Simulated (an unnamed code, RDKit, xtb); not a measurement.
**C5H2N2OS: ranking a sample of isomers**

A sample of isomers of C5H2N2OS is drawn. Aim: find which of them has the lowest free energy at 298.15 K, then its properties. The sample is small against all isomers, and the most stable one of this formula need not be in it.

Plan: many cheap relaxations first (GFN2-xTB), then density-functional screening, relaxation at B3LYP/def2-SVP, vibrations (at GFN2-xTB) and a final energy. The numbers are computed, not measured.

## (1) Possible bonding patterns

Isomers were taken from a list of plausible structures; this is a sample, not all of them. That gives 4 candidates.

Candidates are built by distance geometry, with a force field where one applies, in up to four conformers (letters a to d).

## (2) Search with GFN2-xTB

All 5 starts are relaxed the same way. One of them, c900a (taken from a list of plausible isomers, embedded by distance geometry and MMFF94), in full:

The input, start.xyz:

```xyz
11
c900a
C      2.003826     2.822875    -0.303288
C      0.861289     2.119419    -0.745443
C     -0.306532     2.306884    -0.150442
C     -1.414739     0.909450    -1.491470
C     -0.169196     0.655895    -2.237172
N      2.962763     3.331726     0.064448
N     -1.517918     1.672894    -0.488226
O      0.943371     1.255955    -1.837719
S     -0.117358    -0.419348    -3.502679
H     -0.414170     2.979394     0.746249
H     -2.310045     0.378690    -1.840605
```

Launch:

```console
$ xtb start.xyz --gfn 2 --opt
```

The program printed (excerpt; [...] marks lines left out):

```text
* xtb version 6.7.1
[...]
          :  # basis functions                  44          :
[...]
          :  # electrons                        44          :
[...]
          :  Hamiltonian                  GFN2-xTB          :
[...]
          :  net charge                          0          :
          :  unpaired electrons                  0          :
[...]
   *** convergence criteria satisfied after 14 iterations ***
[...]
   *** GEOMETRY OPTIMIZATION CONVERGED AFTER 9 ITERATIONS ***
[...]
   *** convergence criteria satisfied after 3 iterations ***
[...]
         ::                     SUMMARY                     ::
         :::::::::::::::::::::::::::::::::::::::::::::::::::::
         :: total energy             -24.791448923866 Eh    ::
         :: gradient norm              0.000787826479 Eh/a0 ::
         :: HOMO-LUMO gap              0.667204846742 eV    ::
         ::.................................................::
         :: SCC energy               -25.129472917491 Eh    ::
         :: -> isotropic ES            0.027107257756 Eh    ::
         :: -> anisotropic ES          0.004847731891 Eh    ::
         :: -> anisotropic XC          0.029028148515 Eh    ::
         :: -> dispersion             -0.010160602188 Eh    ::
         :: repulsion energy           0.338023993625 Eh    ::
         :: add. restraining           0.000000000000 Eh    ::
         :: total charge               0.000000000000 e     ::
         :::::::::::::::::::::::::::::::::::::::::::::::::::::
[...]
        22        2.0000           -0.3831405             -10.4258 (HOMO)
        23        0.0000           -0.3586212              -9.7586 (LUMO)
[...]
     #   Z          covCN         q      C6AA      α(0)
     1   6          1.902     0.114    28.288     8.590
     2   6          2.860     0.156    24.611     8.131
     3   6          2.903     0.037    27.174     8.547
     4   6          2.945     0.066    26.525     8.447
     5   6          2.850     0.188    23.986     8.027
     6   7          0.911    -0.153    24.316     7.132
     7   7          1.835    -0.172    25.516     7.486
     8   8          1.737    -0.167    16.814     5.537
     9  16          1.056    -0.242   149.491    20.678
    10   1          0.926     0.081     1.969     2.194
    11   1          0.926     0.092     1.863     2.134
[...]
     #   Z sym  total        # sym  WBO       # sym  WBO       # sym  WBO
 ---------------------------------------------------------------------------
     1   6      3.956 --     6      2.822     2      1.078
     2   6      3.935 --     3      1.540     8      1.092     1      1.078
                             4      0.114
     3   6      3.980 --     2      1.540     7      1.231    10      0.960
     4   6      3.966 --     7      1.650     5      1.170    11      0.955
                             2      0.114
     5   6      3.923 --     9      1.595     4      1.170     8      1.068
     6   7      3.014 --     1      2.822
     7   7      3.093 --     4      1.650     3      1.231     9      0.116
     8   8      2.457 --     2      1.092     5      1.068     9      0.161
     9  16      1.985 --     5      1.595     8      0.161     7      0.116
    10   1      0.993 --     3      0.960
    11   1      0.991 --     4      0.955
[...]
molecular dipole:
                 x           y           z       tot (Debye)
 q only:       -0.693       0.509       0.851
   full:       -0.806       0.390       0.740       2.953
molecular quadrupole (traceless):
[...]
          | TOTAL ENERGY              -24.791448923866 Eh   |
          | GRADIENT NORM               0.000787826479 Eh/α |
          | HOMO-LUMO GAP               0.667204846742 eV   |
           -------------------------------------------------
[...]
```

## (3) The minima found

5 of the 5 relaxations converged. 5 distinct structures remain:

```csv
label,start,SMILES after,spin,energy (kcal/mol)
c900a,drawn,N#Cc1cncc(=S)o1,singlet,0.0
c876a,drawn,N#Cc1nsccc1=O,singlet,2.4
c769a,drawn,O=CC#Cc1ncsn1,singlet,6.8
c407b,drawn,C#CC(=O)c1ncsn1,singlet,8.3
c407a,drawn,C#CC(=O)c1ncsn1,singlet,8.4
```

## (4) Single points on the low minima

A choice of the minima (the low ones first, few conformers of a pattern, up to a cap) and the lowest that fell apart get a single point at r2SCAN-D4/def2-SVP on the tight-binding geometry, and one at HF/STO-3G for comparison. The lowest singlets are also tried as triplets at the same geometry (label ending in t). The first, c900a:

The input, input.yaml:

```yaml
crystal:
  periodic: [false, false, false]
  atoms:
    - {symbol: C, position_ang: [2.027101, 2.770165, -0.341180]}
    - {symbol: C, position_ang: [0.829670, 2.123031, -0.736947]}
    - {symbol: C, position_ang: [-0.356385, 2.323500, -0.096097]}
    - {symbol: C, position_ang: [-1.404579, 0.890066, -1.508501]}
    - {symbol: C, position_ang: [-0.184708, 0.633670, -2.225246]}
    - {symbol: N, position_ang: [2.977346, 3.306350, 0.005600]}
    - {symbol: "N", position_ang: [-1.491141, 1.688204, -0.500159]}
    - {symbol: O, position_ang: [0.933555, 1.289146, -1.794705]}
    - {symbol: S, position_ang: [-0.062198, -0.377827, -3.501198]}
    - {symbol: H, position_ang: [-0.448158, 2.986636, 0.748818]}
    - {symbol: H, position_ang: [-2.299211, 0.380892, -1.836730]}
basis:
  gaussian:
    orbitals: def2-SVP
hamiltonian:
  xc: r2scan
  dispersion: d4
scf:
  lower_state_search: off
```

Launch:

```console
$ dft run input.yaml --threads 4 --pin off --max-ram 7830MiB --events-out events.jsonl --progress --plain --runs-dir runs
```

The program printed (excerpt; [...] marks lines left out):

```text
Warning: RAYON_NUM_THREADS=4 ignored (pool sized by the plan → 4); use --threads N
Functional definition: r2SCAN
  name "r2SCAN"
[...]
1598 factors; their error is unknown
[...]
mean field -21060.07801179 eV, -773.9435918997 hartree, gradient 5.9e-6 eV, S^2 0.000000; 0 other end points of the search recorded, 0 dependent functions left out
reference -21060.07801975 eV, -773.9435921922 hartree; 35, 35 occupied and 105, 105 virtual orbitals, 1598 factors
Total energy: -21060.17332051 eV, -773.9470944304 hartree
Checks for a lower state left out: stability, starts, cluster_reference, orbital_swaps, neighbouring_geometries, increment
```

Wall time 2.2 s (4 threads of Arm Neoverse V1, shared host); peak memory 0.19 GiB.

Relative energies in kcal/mol, each column from its lowest structure that stays in one piece:

```csv
label,SMILES,spin,GFN2-xTB,HF/STO-3G,r2SCAN-D4/def2-SVP
c876a,N#Cc1nsccc1=O,singlet,2.4,0.0,0.0
c900a,N#Cc1cncc(=S)o1,singlet,0.0,3.5,4.0
c769a,O=CC#Cc1ncsn1,singlet,6.8,25.6,23.1
c407a,C#CC(=O)c1ncsn1,singlet,8.4,27.8,23.7
c407b,C#CC(=O)c1ncsn1,singlet,8.3,27.7,24.5
c900at,N#Cc1cncc(=S)o1,triplet,–,–,46.2
c876at,N#Cc1nsccc1=O,triplet,–,–,59.9
c769at,O=CC#Cc1ncsn1,triplet,–,–,88.4
```

## (5) Relaxing the best candidates

3 candidates are relaxed at B3LYP/def2-SVP (chosen among the lowest in one piece). The first, c876a:

The input, input.yaml:

```yaml
crystal:
  periodic: [false, false, false]
  atoms:
    - {symbol: C, position_ang: [2.262690, 2.119704, -0.117806]}
    - {symbol: C, position_ang: [0.943876, 1.700178, -0.442390]}
    - {symbol: C, position_ang: [-1.712152, 0.940895, -1.231384]}
    - {symbol: C, position_ang: [-0.967291, 1.717191, -2.033045]}
    - {symbol: C, position_ang: [0.394254, 2.167040, -1.741458]}
    - {symbol: "N", position_ang: [3.323731, 2.475902, 0.123139]}
    - {symbol: N, position_ang: [0.341775, 0.953196, 0.421374]}
    - {symbol: O, position_ang: [1.028261, 2.870547, -2.505411]}
    - {symbol: S, position_ang: [-1.137212, 0.356906, 0.296002]}
    - {symbol: H, position_ang: [-2.713745, 0.630120, -1.481670]}
    - {symbol: H, position_ang: [-1.365143, 2.060141, -2.979067]}
basis:
  gaussian:
    orbitals: def2-SVP
hamiltonian:
  xc: {name: B3LYP}
scf:
  lower_state_search: off
relax:
  f_tol: 0.006
```

Launch:

```console
$ dft run input.yaml --threads 4 --pin off --max-ram 7830MiB --events-out events.jsonl --progress --plain --runs-dir runs
```

The program printed (excerpt; [...] marks lines left out):

```text
Warning: RAYON_NUM_THREADS=4 ignored (pool sized by the plan → 4); use --threads N
[...]
Functional definition: B3LYP
  name "B3LYP"
[...]
1578 factors; integrals over basis functions are off by at most 3.5e-4 eV
[...]
mean field -21066.84046111 eV, -774.1921073286 hartree, gradient 4.5e-6 eV, S^2 0.000000; 0 other end points of the search recorded, 0 dependent functions left out
[...]
reference -21066.84069352 eV, -774.1921158695 hartree; 35, 35 occupied and 105, 105 virtual orbitals, 1578 factors
relax step   1: F+E_penalty+E_count = -21066.84046111 eV  Δ(F+E_penalty+E_count) = +0.000e0 eV  max|allowed force component| = 1.792e0 eV/Å  Δτ_max = 0.0000 Å  (21 SCF iters, accepted)
[...]
relax step   3: F+E_penalty+E_count = -21066.92180107 eV  Δ(F+E_penalty+E_count) = -1.699e-2 eV  max|allowed force component| = 4.038e-1 eV/Å  Δτ_max = 0.0147 Å  (24 SCF iters, accepted)
[...]
Atom 2 at    -1.724067     0.935760    -1.234248 Å, force    -0.000544    -0.000078    -0.000545 eV/Å
Atom 3 at    -0.980677     1.720210    -2.051090 Å, force    -0.000405     0.000054    -0.000148 eV/Å
Atom 4 at     0.382322     2.167047    -1.745524 Å, force     0.000360    -0.000052     0.000127 eV/Å
Atom 5 at     3.368023     2.481800     0.131830 Å, force    -0.000052    -0.000192     0.000009 eV/Å
Atom 6 at     0.366491     0.949546     0.455720 Å, force     0.000470     0.000306    -0.000212 eV/Å
Atom 7 at     1.039768     2.872873    -2.489820 Å, force    -0.000304    -0.000266     0.000272 eV/Å
Atom 8 at    -1.163296     0.346020     0.298339 Å, force     0.000182     0.000145    -0.000096 eV/Å
Atom 9 at    -2.740387     0.620400    -1.494490 Å, force     0.000309     0.000099     0.000118 eV/Å
Atom 10 at    -1.386963     2.062401    -3.006734 Å, force     0.000039    -0.000138     0.000241 eV/Å
Dipole moment:    -1.307115    -0.546163    -0.079137 e Å
Checks for a lower state left out: stability, starts, cluster_reference, orbital_swaps, neighbouring_geometries, increment
```

Run time: 24 s. Hardware: 4 threads of Arm Neoverse V1, shared host; peak memory 0.38 GiB.

Energy change by step (eV): 0.0000, -0.0644, -0.0813, -0.0856, -0.0863, -0.0868, -0.0869, -0.0869, -0.0869, -0.0869.

After the run. Bond lengths: C1–C2 1.447 Å, C3–C4 1.355 Å, C2–C5 1.506 Å, C4–C5 1.467 Å, C1–N6 1.160 Å, C2–N7 1.298 Å, C5–O8 1.218 Å, C3–S9 1.735 Å, N7–S9 1.652 Å, C3–H10 1.095 Å, C4–H11 1.093 Å. Some angles: C1–C2–C5 116.0°, C1–C2–N7 116.5°, C5–C2–N7 127.5°, C2–C1–N6 179.3°, C3–C4–C5 124.1°, C4–C3–S9 123.5°, C2–C5–C4 115.8°, C2–C5–O8 120.8°, C4–C5–O8 123.4°, C2–N7–S9 124.0°.

## (6) After refinement

```csv
label,spin,r2SCAN-D4/def2-SVP (kcal/mol),"B3LYP/def2-SVP, relaxed (kcal/mol)",time
c876a,singlet,0.0,0.0,24 s
c900a,singlet,4.0,3.5,17 s
c769a,singlet,23.1,21.9,31 s
```

c876a: Bond lengths: C1–C2 1.447 Å, C3–C4 1.355 Å, C2–C5 1.506 Å, C4–C5 1.467 Å, C1–N6 1.160 Å, C2–N7 1.298 Å, C5–O8 1.218 Å, C3–S9 1.735 Å, N7–S9 1.652 Å, C3–H10 1.095 Å, C4–H11 1.093 Å. Some angles: C1–C2–C5 116.0°, C1–C2–N7 116.5°, C5–C2–N7 127.5°, C2–C1–N6 179.3°, C3–C4–C5 124.1°, C4–C3–S9 123.5°, C2–C5–C4 115.8°, C2–C5–O8 120.8°, C4–C5–O8 123.4°, C2–N7–S9 124.0°.

c900a: Bond lengths: C1–C2 1.430 Å, C2–C3 1.362 Å, C4–C5 1.460 Å, C1–N6 1.161 Å, C3–N7 1.374 Å, C4–N7 1.296 Å, C2–O8 1.356 Å, C5–O8 1.380 Å, C5–S9 1.632 Å, C3–H10 1.092 Å, C4–H11 1.095 Å. Some angles: C1–C2–C3 124.3°, C1–C2–O8 114.4°, C3–C2–O8 121.3°, C2–C1–N6 178.6°, C2–C3–N7 121.0°, C4–C5–O8 114.3°, C4–C5–S9 125.2°, O8–C5–S9 120.5°, C5–C4–N7 124.8°, C3–N7–C4 117.8°.

c769a: Bond lengths: C1–C2 1.450 Å, C2–C3 1.217 Å, C3–C4 1.430 Å, C4–N6 1.378 Å, C5–N6 1.299 Å, C4–N7 1.324 Å, C1–O8 1.209 Å, C5–S9 1.739 Å, N7–S9 1.660 Å, C1–H10 1.118 Å, C5–H11 1.093 Å. Some angles: C1–C2–C3 177.5°, C2–C1–O8 124.4°, C2–C3–C4 179.6°, C3–C4–N6 120.6°, C3–C4–N7 120.4°, N6–C4–N7 119.0°, C4–N6–C5 108.9°, N6–C5–S9 112.3°, C4–N7–S9 108.0°, C5–S9–N7 91.8°.

(Part 1 of 2 ends here.)
